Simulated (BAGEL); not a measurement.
**A workflow on SnNH4Cl (SMILES [NH2][SnH2][Cl])**

We compute the energy (HF/ANO-RCC-VDZP), then the energy (NEVPT2(2,2)/ANO-RCC-VDZP) of SnNH4Cl. 

Program for the calculation: BAGEL 1.2.2.

2 further runs of the same task are left out: 2 set aside as unsound or not needed.

## 1. The structure to begin with

SnNH4Cl has 7 atoms, charge 0, and is taken as a singlet. SMILES: `[NH2][SnH2][Cl]`. The Sn2–H7 distance was set to 3.231 Å, away from the relaxed value. At this shape a bond of the SMILES string is far longer than usual.

Bond lengths: N1–Sn2 2.002 Å, Sn2–Cl3 2.335 Å, N1–H4 1.009 Å, N1–H5 1.009 Å, Sn2–H6 1.700 Å. Angles: N1–Sn2–Cl3 106.6°, N1–Sn2–H6 110.9°, Cl3–Sn2–H6 105.3°, Sn2–N1–H4 116.4°, Sn2–N1–H5 116.4°, H4–N1–H5 109.9°.

## 2. The energy at HF/ANO-RCC-VDZP (DKH2, density fitting with AutoAux) (run 1)

File job.json:

```json
{ "bagel" : [

{
  "title" : "molecule",
  "basis" : "ano-rcc-vdzp.json",
  "df_basis" : "ano-rcc-vdzp-autoaux.json",
  "angstrom" : "true",
  "dkh" : "true",
  "geometry" : [
    { "atom" : "N", "xyz" : [   -2.277896,   -0.357962,   -0.110876 ] },
    { "atom" : "Sn", "xyz" : [   -0.742796,   -0.296462,    1.173424 ] },
    { "atom" : "Cl", "xyz" : [   -0.458696,   -2.471362,    1.975324 ] },
    { "atom" : "H", "xyz" : [   -3.108596,    0.147638,    0.157824 ] },
    { "atom" : "H", "xyz" : [   -2.061496,   -0.172662,   -1.078676 ] },
    { "atom" : "H", "xyz" : [   -1.132296,    0.638938,    2.538924 ] },
    { "atom" : "H", "xyz" : [    2.012400,    0.416800,   -0.355700 ] }
  ]
},
{ "title" : "hf" },
{ "title" : "print", "file" : "orbitals.molden", "orbitals" : "true" }

]}
```

The basis set ANO-RCC-VDZP is read from a file made from the Basis Set Exchange's data (not shown).

Command:

```console
BAGEL_NUM_THREADS=1 BAGEL job.json > job.out
```

Standard output:

```text
* using 1 threads per process

  ===============================================================
  ===============================================================

  *** Geometry ***

  { "atom" : "N", "xyz" : [     -4.304600,     -0.676450,     -0.209525 ] },
  { "atom" : "Sn", "xyz" : [     -1.403681,     -0.560232,      2.217450 ] },
  { "atom" : "Cl", "xyz" : [     -0.866810,     -4.670197,      3.732821 ] },
  { "atom" : "H", "xyz" : [     -5.874395,      0.278995,      0.298244 ] },
  { "atom" : "H", "xyz" : [     -3.895663,     -0.326284,     -2.038402 ] },
  { "atom" : "H", "xyz" : [     -2.139729,      1.207418,      4.797871 ] },
  { "atom" : "H", "xyz" : [      3.802885,      0.787638,     -0.672176 ] },

  Number of auxiliary basis functions:     1057

  Since a DF basis is specified, we compute 2- and 3-index integrals:
    o Being stored without compression. Storage requirement is 0.076 GB

  Number of basis functions:       95
  Number of electrons      :       78

    * METHOD: MOLECULE                             1.91

  *** RHF ***

  === Nuclear Repulsion ===
   366.7105425232

      * DIIS with orbital gradients will be used.

  === RHF iteration (ano-rcc-vdzp.json) ===
      0      -6689.87974400          0.01870283           0.39
      1      -6689.99463455          0.01396939           0.39
      2      -6690.08534689          0.00119033           0.39
      3      -6690.08709373          0.00045154           0.38
      4      -6690.08733732          0.00012010           0.38
      5      -6690.08737109          0.00003761           0.39
      6      -6690.08737360          0.00001936           0.40
      7      -6690.08737421          0.00000423           0.39
      8      -6690.08737424          0.00000146           0.39
      9      -6690.08737424          0.00000061           0.40
     10      -6690.08737424          0.00000025           0.39
     11      -6690.08737424          0.00000008           0.39
     12      -6690.08737423          0.00000003           0.40
     13      -6690.08737423          0.00000001           0.39
     14      -6690.08737424          0.00000000           0.39
    * SCF iteration converged.

    * Permanent dipole moment:
           (    1.326690,    -1.090189,    -0.138693) a.u.

    * METHOD: HF                                   7.36

    * METHOD: PRINT                                0.02

  ===============================================================
```

Wall time 9.6 s (1 thread of Arm Neoverse V2, shared host); peak memory 0.31 GiB.

## 3. The energy at NEVPT2(2,2)/ANO-RCC-VDZP (DKH2, density fitting with AutoAux) (run 2)

File job.json:

```json
{ "bagel" : [

{
  "title" : "molecule",
  "basis" : "ano-rcc-vdzp.json",
  "df_basis" : "ano-rcc-vdzp-autoaux.json",
  "angstrom" : true,
  "dkh" : true,
  "geometry" : [
    { "atom" : "N", "xyz" : [      -2.277896,      -0.357962,      -0.110876 ] },
    { "atom" : "Sn", "xyz" : [      -0.742796,      -0.296462,       1.173424 ] },
    { "atom" : "Cl", "xyz" : [      -0.458696,      -2.471362,       1.975324 ] },
    { "atom" : "H", "xyz" : [      -3.108596,       0.147638,       0.157824 ] },
    { "atom" : "H", "xyz" : [      -2.061496,      -0.172662,      -1.078676 ] },
    { "atom" : "H", "xyz" : [      -1.132296,       0.638938,       2.538924 ] },
    { "atom" : "H", "xyz" : [       2.012400,       0.416800,      -0.355700 ] }
  ]
},

{ "title" : "hf" },

{ "title" : "nevpt2", "nstate" : 1, "nact" : 2, "nclosed" : 38, "active" : [39, 40], "maxiter" : 200, "natocc" : true, "ncore" : 24 },

{ "title" : "print", "file" : "orbitals.molden", "orbitals" : true }

]}
```

The basis set ANO-RCC-VDZP is read from a file made from the Basis Set Exchange's data (not shown).

Command:

```console
BAGEL_NUM_THREADS=1 BAGEL job.json > job.out
```

Standard output:

```text
* using 1 threads per process

  ===============================================================
  ===============================================================

  *** Geometry ***

  { "atom" : "N", "xyz" : [     -4.304600,     -0.676450,     -0.209525 ] },
  { "atom" : "Sn", "xyz" : [     -1.403681,     -0.560232,      2.217450 ] },
  { "atom" : "Cl", "xyz" : [     -0.866810,     -4.670197,      3.732821 ] },
  { "atom" : "H", "xyz" : [     -5.874395,      0.278995,      0.298244 ] },
  { "atom" : "H", "xyz" : [     -3.895663,     -0.326284,     -2.038402 ] },
  { "atom" : "H", "xyz" : [     -2.139729,      1.207418,      4.797871 ] },
  { "atom" : "H", "xyz" : [      3.802885,      0.787638,     -0.672176 ] },

  Number of auxiliary basis functions:     1057

[... 21 lines left out ...]
    * SCF iteration converged.
[... 1 line left out ...]
    * Permanent dipole moment:
[... 22 lines left out ...]
      0  0     -6690.13070634     3.94e-03      0.12

      1  0     -6690.15570373     6.57e-04      1.64
[... 19 lines of this table left out ...]
     11  0     -6690.15642142     7.69e-09      1.41

    * Second-order optimization converged. *

     guess   0:   closed 1.                   open ..

  === FCI iteration ===

      0  0     -6690.07692342     7.46e-02      0.00
      1  0     -6690.15500402     1.06e-02      0.00
      2  0 *   -6690.15642142     6.71e-16      0.00

     * ci vector, state   0, <S^2> = 0.0000
       2.     0.8820039202
       .2    -0.4712420659

  === DF-NEVPT2 calculation ===

    * 3-index integral transformation done
    * assembly done

      NEVPT2 correlation energy:   -0.8269675325      0.21

          (+0)     -0.6849733688
          (+0)'    -0.0855354630
          (+1)     -0.0155659992
          (+1)'    -0.0064173003
          (+2)     -0.0001849562
          (-1)     -0.0293082415
          (-1)'    -0.0037822544
          (-2)     -0.0011999493

      NEVPT2 total energy:       -6690.9833889543

    * METHOD: NEVPT2                              20.66

    * METHOD: PRINT                                0.02

  ===============================================================
```

Run time: 30 s. Hardware: 1 thread of Arm Neoverse V2, shared host; peak memory 0.33 GiB.

## 4. Summary of results

| quantity | value |
| --- | --- |
| run 1, HF/ANO-RCC-VDZP: total energy | -6690.08737 Eh |
| run 1, HF/ANO-RCC-VDZP: dipole moment | 4.38 D |
| run 1, HF/ANO-RCC-VDZP: HOMO energy | -8.71 eV |
| run 1, HF/ANO-RCC-VDZP: LUMO energy | -1.50 eV |
| run 1, HF/ANO-RCC-VDZP: HOMO–LUMO gap | 7.22 eV |
| run 2, NEVPT2(2,2)/ANO-RCC-VDZP: total energy | -6690.98339 Eh |

In words: One bond (run 1, HF/ANO-RCC-VDZP) is far stretched, which a spin-restricted single reference describes badly; a broken-symmetry solution may lie lower.
